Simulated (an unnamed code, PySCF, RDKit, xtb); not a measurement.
# C4H13BS: ranking a sample of isomers, part 3 of 3

Which of a sample of isomers of C4H13BS is the most stable in the gas at 298.15 K, and what are its properties? The sample is small against all isomers, and the most stable one of this formula need not be in it.

xtb, the unnamed code and PySCF; isolated molecules. Earlier steps stand in the parts before.

### Step 14. Electronic excitations (TD-PBE0/def2-SVPD)

An in-house driver calls PySCF's response routines at TD-PBE0/def2-SVPD; it has no typed input.

What it wrote:

```text
coarse grid: 15120 points
cycle   1  E = -582.5302989161  dE =  1.727e-01  |g| = 5.238e-01  |ddm| = 5.350e+00
cycle   2  E = -582.4875509394  dE =  4.275e-02  |g| = 6.541e-01  |ddm| = 2.086e+00
cycle   3  E = -582.6141451360  dE = -1.266e-01  |g| = 4.180e-02  |ddm| = 1.188e+00
cycle   4  E = -582.6145166762  dE = -3.715e-04  |g| = 2.186e-02  |ddm| = 1.414e-01
cycle   5  E = -582.6146408570  dE = -1.242e-04  |g| = 5.318e-03  |ddm| = 4.537e-02
cycle   6  E = -582.6146489626  dE = -8.106e-06  |g| = 1.027e-03  |ddm| = 1.347e-02
final grid: 137624 points
cycle   7  E = -582.6780473499  dE = -5.028e-05  |g| = 1.051e-02  |ddm| = 1.677e-01
cycle   8  E = -582.6780334986  dE =  1.385e-05  |g| = 1.274e-02  |ddm| = 3.524e-02
cycle   9  E = -582.6780764696  dE = -4.297e-05  |g| = 4.637e-04  |ddm| = 1.868e-02
cycle  10  E = -582.6780765342  dE = -6.460e-08  |g| = 1.406e-04  |ddm| = 1.836e-03
cycle  11  E = -582.6780765395  dE = -5.277e-09  |g| = 5.210e-05  |ddm| = 4.555e-04
cycle  12  E = -582.6780765402  dE = -7.067e-10  |g| = 8.387e-06  |ddm| = 9.975e-05
converged SCF energy = -582.6780765402

Static polarisability (au): isotropic 90.525, principal 81.645 89.327 100.603

Singlet excitations
state   eV       nm        f      main configurations
  1   6.5528    189.2   0.00484   H-1->L 0.42, H-1->L+1 0.35
  2   6.7903    182.6   0.02242   H->L 0.57, H->L+1 0.31, H-1->L 0.08
  3   6.8653    180.6   0.02534   H-1->L+1 0.36, H-1->L 0.33, H->L 0.13
  4   7.0116    176.8   0.00121   H->L+1 0.51, H->L 0.21, H-1->L 0.12
  5   7.0627    175.5   0.02633   H-2->L 0.59, H-2->L+1 0.25, H-1->L+1 0.10
  6   7.3141    169.5   0.00156   H-2->L+1 0.56, H-2->L 0.28
  7   7.4187    167.1   0.01770   H->L+2 0.49, H-1->L+2 0.36
  8   7.4644    166.1   0.02796   H-1->L+2 0.52, H->L+2 0.39

Triplet excitations (Tamm-Dancoff, eV): 6.0588 6.5530 6.6063
```

The roots found:

| excited state | energy (eV) | strength |
| --- | --- | --- |
| 1 | 6.553 | 0.0048 |
| 2 | 6.790 | 0.0224 |
| 3 | 6.865 | 0.0253 |
| 4 | 7.012 | 0.0012 |
| 5 | 7.063 | 0.0263 |
| 6 | 7.314 | 0.0016 |
| 7 | 7.419 | 0.0177 |
| 8 | 7.464 | 0.0280 |

### Step 15. NMR shieldings (GIAO PBE0/pcSseg-1)

An in-house driver calls PySCF's response routines at GIAO PBE0/pcSseg-1; it has no typed input.

What it wrote:

```text
coarse grid: 15120 points
cycle   1  E = -582.7521571889  dE =  2.220e-01  |g| = 5.412e-01  |ddm| = 3.604e+00
cycle   2  E = -582.7155761412  dE =  3.658e-02  |g| = 6.558e-01  |ddm| = 1.315e+00
cycle   3  E = -582.8382065836  dE = -1.226e-01  |g| = 3.987e-02  |ddm| = 7.393e-01
cycle   4  E = -582.8385418331  dE = -3.352e-04  |g| = 1.913e-02  |ddm| = 6.373e-02
cycle   5  E = -582.8386310439  dE = -8.921e-05  |g| = 5.505e-03  |ddm| = 2.192e-02
cycle   6  E = -582.8386391833  dE = -8.139e-06  |g| = 9.224e-04  |ddm| = 6.656e-03
final grid: 137624 points
cycle   7  E = -582.8753827170  dE = -3.708e-05  |g| = 1.054e-02  |ddm| = 3.383e-02
cycle   8  E = -582.8753696540  dE =  1.306e-05  |g| = 1.282e-02  |ddm| = 1.912e-02
cycle   9  E = -582.8754108176  dE = -4.116e-05  |g| = 3.695e-04  |ddm| = 1.074e-02
cycle  10  E = -582.8754108544  dE = -3.680e-08  |g| = 1.238e-04  |ddm| = 6.812e-04
cycle  11  E = -582.8754108581  dE = -3.706e-09  |g| = 4.653e-05  |ddm| = 1.784e-04
cycle  12  E = -582.8754108587  dE = -5.411e-10  |g| = 6.076e-06  |ddm| = 4.523e-05
converged SCF energy = -582.8754108587

GIAO shielding tensors (ppm)
atom      isotropic    diamagn.    paramagn.     s11        s22        s33       span
  0 C      180.163     249.210     -69.047    172.228    177.523    190.739     18.511
  1 C      185.622     250.652     -65.030    179.271    185.229    192.367     13.096
  2 C      160.739     253.533     -92.794    141.769    154.364    186.083     44.314
  3 C      166.832     254.032     -87.200    151.196    162.430    186.871     35.675
  4 B      110.689     186.533     -75.844     89.076    113.743    129.248     40.172
  5 S      519.731    1058.989    -539.258    413.224    501.458    644.510    231.286
  6 H       31.266      30.531       0.734     26.726     28.977     38.094     11.368
  7 H       30.950      29.273       1.676     26.521     28.065     38.262     11.741
  8 H       31.655      31.351       0.303     27.901     30.875     36.188      8.287
  9 H       28.582      30.978      -2.396     26.037     27.573     32.134      6.097
 10 H       31.705      32.001      -0.296     27.877     30.655     36.584      8.707
 11 H       31.450      31.970      -0.521     26.265     30.633     37.451     11.186
 12 H       31.132      30.054       1.078     26.635     28.230     38.532     11.896
 13 H       29.357      30.434      -1.077     24.506     26.225     37.341     12.835
 14 H       29.199      31.836      -2.637     23.927     28.961     34.709     10.783
 15 H       29.416      29.841      -0.425     24.206     26.660     37.382     13.176
 16 H       29.456      32.123      -2.667     24.170     29.020     35.179     11.009
 17 H       29.435      31.149      -1.713     23.727     27.599     36.980     13.253
 18 H       29.611      30.154      -0.543     24.436     26.859     37.538     13.102
```

Isotropic shieldings, averaged over atoms that the bond graph makes equivalent (absolute, not shifts):

| atoms | shielding (ppm) |
| --- | --- |
| C1, C2 | 182.9 |
| C3, C4 | 163.8 |
| B5 | 110.7 |
| S6 | 519.7 |
| H7, H8, H9, H11, H12, H13 | 31.36 |
| H10 | 28.58 |
| H14, H15, H16, H17, H18, H19 | 29.41 |

### Step 16. The cation at the same geometry (PBE0/def2-SVPD)

input.yaml reads:

```yaml
crystal:
  periodic: [false, false, false]
  atoms:
    - {symbol: C, position_ang: [1.221272, 0.034545, -2.167111]}
    - {symbol: C, position_ang: [-1.239758, 0.803849, -1.263586]}
    - {symbol: C, position_ang: [-0.136778, 0.720171, 1.934812]}
    - {symbol: C, position_ang: [-0.020157, -1.721783, 0.633997]}
    - {symbol: B, position_ang: [0.355031, 0.808465, -1.049408]}
    - {symbol: S, position_ang: [0.822578, -0.131762, 0.676157]}
    - {symbol: H, position_ang: [2.300880, -0.017755, -1.947682]}
    - {symbol: H, position_ang: [1.122080, 0.583064, -3.119803]}
    - {symbol: H, position_ang: [0.867170, -0.992458, -2.371265]}
    - {symbol: H, position_ang: [0.822094, 1.905865, -0.737145]}
    - {symbol: H, position_ang: [-1.662153, -0.200701, -1.445774]}
    - {symbol: H, position_ang: [-1.825449, 1.278173, -0.457517]}
    - {symbol: H, position_ang: [-1.456278, 1.389896, -2.173938]}
    - {symbol: H, position_ang: [0.241705, 1.750385, 1.968041]}
    - {symbol: H, position_ang: [-1.201347, 0.733063, 1.664027]}
    - {symbol: H, position_ang: [0.013162, 0.238671, 2.910629]}
    - {symbol: H, position_ang: [-1.088667, -1.584784, 0.418031]}
    - {symbol: H, position_ang: [0.442930, -2.302401, -0.174791]}
    - {symbol: H, position_ang: [0.121686, -2.247309, 1.588087]}
basis:
  gaussian:
    orbitals: def2-SVPD
total_charge: 1
magnetization:
  spin_polarized: true
  initial_magnetization: 1
hamiltonian:
  xc: {name: PBE0}
```

Launch:

```console
$ dft run input.yaml --threads 2 --pin off --max-ram 6090MiB --events-out events.jsonl --progress --plain --runs-dir runs
```

What it wrote (excerpt; [...] marks lines left out):

```text
Warning: RAYON_NUM_THREADS=2 ignored (pool sized by the plan → 2); use --threads N
[... 2 set-up lines as earlier in the session ...]
[...]
1942 factors; their error is unknown
[...]
mean field -15846.06387284 eV, -582.3321064790 hartree, gradient 7.7e-6 eV, S^2 0.755658; 4 other end points of the search recorded, 0 dependent functions left out
reference -15846.06391911 eV, -582.3321081793 hartree; 29, 28 occupied and 202, 203 virtual orbitals, 1942 factors
Total energy: -15846.06391911 eV, -582.3321081793 hartree
```

Run time: 88 s. Hardware: 2 threads of Arm Neoverse V1, shared host; peak memory 1.4 GiB.

Difference from the parent: 9.41 eV.

### Step 17. The anion at the same geometry (PBE0/def2-SVPD)

Edit input.yaml of step 16 so:

```diff
@@ -25,3 +25,3 @@
     orbitals: def2-SVPD
-total_charge: 1
+total_charge: -1
 magnetization:
@@ -31 +31,3 @@
   xc: {name: PBE0}
+scf:
+  lower_state_search: "off"
```

Launch:

```console
$ dft run input.yaml --threads 2 --pin off --max-ram 6090MiB --events-out events.jsonl --progress --plain --runs-dir runs
```

What it wrote (excerpt; [...] marks lines left out):

```text
Warning: RAYON_NUM_THREADS=2 ignored (pool sized by the plan → 2); use --threads N
[... 2 set-up lines as earlier in the session ...]
[...]
1942 factors; their error is unknown
[...]
mean field -15854.23841974 eV, -582.6325155368 hartree, gradient 8.7e-6 eV, S^2 0.750207; 0 other end points of the search recorded, 0 dependent functions left out
reference -15854.23847056 eV, -582.6325174041 hartree; 30, 29 occupied and 201, 202 virtual orbitals, 1942 factors
Total energy: -15854.23847056 eV, -582.6325174041 hartree
Checks for a lower state left out: stability, starts, cluster_reference, orbital_swaps, neighbouring_geometries, increment
```

It took 17 s on 2 threads of Arm Neoverse V1, shared host; peak memory 0.9 GiB.

Parent less the species with the added electron: -1.24 eV. In this basis the extra electron isn't bound at this geometry, so the number hangs on the basis; a diffuse state bound by the dipole can't be described by it.

### Step 18. The triplet at the same geometry (PBE0/def2-SVPD)

input.yaml reads:

```yaml
crystal:
  periodic: [false, false, false]
  atoms:
    - symbol: C
      position_ang: [1.221272, 0.034545, -2.167111]
    - symbol: C
      position_ang: [-1.239758, 0.803849, -1.263586]
    - symbol: C
      position_ang: [-0.136778, 0.720171, 1.934812]
    - symbol: C
      position_ang: [-0.020157, -1.721783, 0.633997]
    - symbol: B
      position_ang: [0.355031, 0.808465, -1.049408]
    - symbol: S
      position_ang: [0.822578, -0.131762, 0.676157]
    - symbol: H
      position_ang: [2.300880, -0.017755, -1.947682]
    - symbol: H
      position_ang: [1.122080, 0.583064, -3.119803]
    - symbol: H
      position_ang: [0.867170, -0.992458, -2.371265]
    - symbol: H
      position_ang: [0.822094, 1.905865, -0.737145]
    - symbol: H
      position_ang: [-1.662153, -0.200701, -1.445774]
    - symbol: H
      position_ang: [-1.825449, 1.278173, -0.457517]
    - symbol: H
      position_ang: [-1.456278, 1.389896, -2.173938]
    - symbol: H
      position_ang: [0.241705, 1.750385, 1.968041]
    - symbol: H
      position_ang: [-1.201347, 0.733063, 1.664027]
    - symbol: H
      position_ang: [0.013162, 0.238671, 2.910629]
    - symbol: H
      position_ang: [-1.088667, -1.584784, 0.418031]
    - symbol: H
      position_ang: [0.442930, -2.302401, -0.174791]
    - symbol: H
      position_ang: [0.121686, -2.247309, 1.588087]
basis:
  gaussian:
    orbitals: def2-SVPD
magnetization:
  spin_polarized: true
  initial_magnetization: 2
hamiltonian:
  xc: pbe0
```

Launch:

```console
$ dft run input.yaml --threads 2 --pin off --max-ram 6090MiB --events-out events.jsonl --progress --plain --runs-dir runs
```

What it wrote (excerpt; [...] marks lines left out):

```text
Warning: RAYON_NUM_THREADS=2 ignored (pool sized by the plan → 2); use --threads N
[... 2 set-up lines as earlier in the session ...]
[...]
1942 factors; their error is unknown
[...]
mean field -15849.34036788 eV, -582.4525154508 hartree, gradient 2.8e-5 eV, S^2 2.005069; 7 other end points of the search recorded, 0 dependent functions left out
reference -15849.34042633 eV, -582.4525175987 hartree; 30, 28 occupied and 201, 203 virtual orbitals, 1942 factors
Total energy: -15849.34042633 eV, -582.4525175987 hartree
```

Wall time 45 s (2 threads of Arm Neoverse V1, shared host); peak memory 1 GiB.

It lies 6.13 eV above the singlet.

### Step 19. Summary of results

The summary covers parts 1 to 3.

| quantity | value |
| --- | --- |
| lowest structure found | C[BH-](C)[S+](C)C, singlet |
| next finalist | C[BH2-][SH+]C(C)C, singlet, 8.0 kcal/mol higher in G |
| share at equilibrium, among the finalists | 100.0 % |
| funnel | 79 starts, 77 minima at GFN2-xTB from these starts (79 with those found later), 14 screening runs, 4 relaxed, 4 ranked |
| dipole moment (PBE0/def2-SVPD) | 4.26 D |
| HOMO energy (PBE0/def2-SVPD) | -7.58 eV |
| LUMO energy (PBE0/def2-SVPD) | 0.25 eV |
| HOMO–LUMO gap (PBE0/def2-SVPD) | 7.83 eV |
| lowest excitation (TD-PBE0/def2-SVPD) | 6.55 eV (f = 0.005) |
| strongest of the states computed, same level | 7.46 eV (f = 0.028) |
| lowest triplet excitation, same level, Tamm-Dancoff | 6.06 eV |
| vertical ionisation energy | 9.41 eV |
| vertical electron affinity | -1.24 eV (unbound: the value depends on the basis) |
| vertical triplet less singlet | +6.13 eV |

**Reading.** The search ends on `C[BH-](C)[S+](C)C`. The margin of 8.0 kcal/mol over the next finalist is beyond the usual error of the last level; it says nothing of structures that weren't ranked. With 35 minima in the window unscreened, the next finalist need not be the second lowest, and margin and share hold for the finalists alone. HF/STO-3G, r2SCAN-D4/def2-SVP, PBE0-D4/def2-SVP, HF/def2-SVP and MP2/def2-SVP already put its bonding pattern lowest among the structures in one piece; GFN2-xTB favours the singlet [BH3-][SH+]CC(C)C (c665a, not a finalist). 35 minima inside the window were never screened. The winner is a donor-acceptor adduct; its parts set free weren't ranked, and entropy favours them in the gas. Lowest found is not proven lowest: the search is finite, and each finalist counts with one conformer. The lowest isomer need not be the one that is made and kept in a bottle, which depends on barriers.
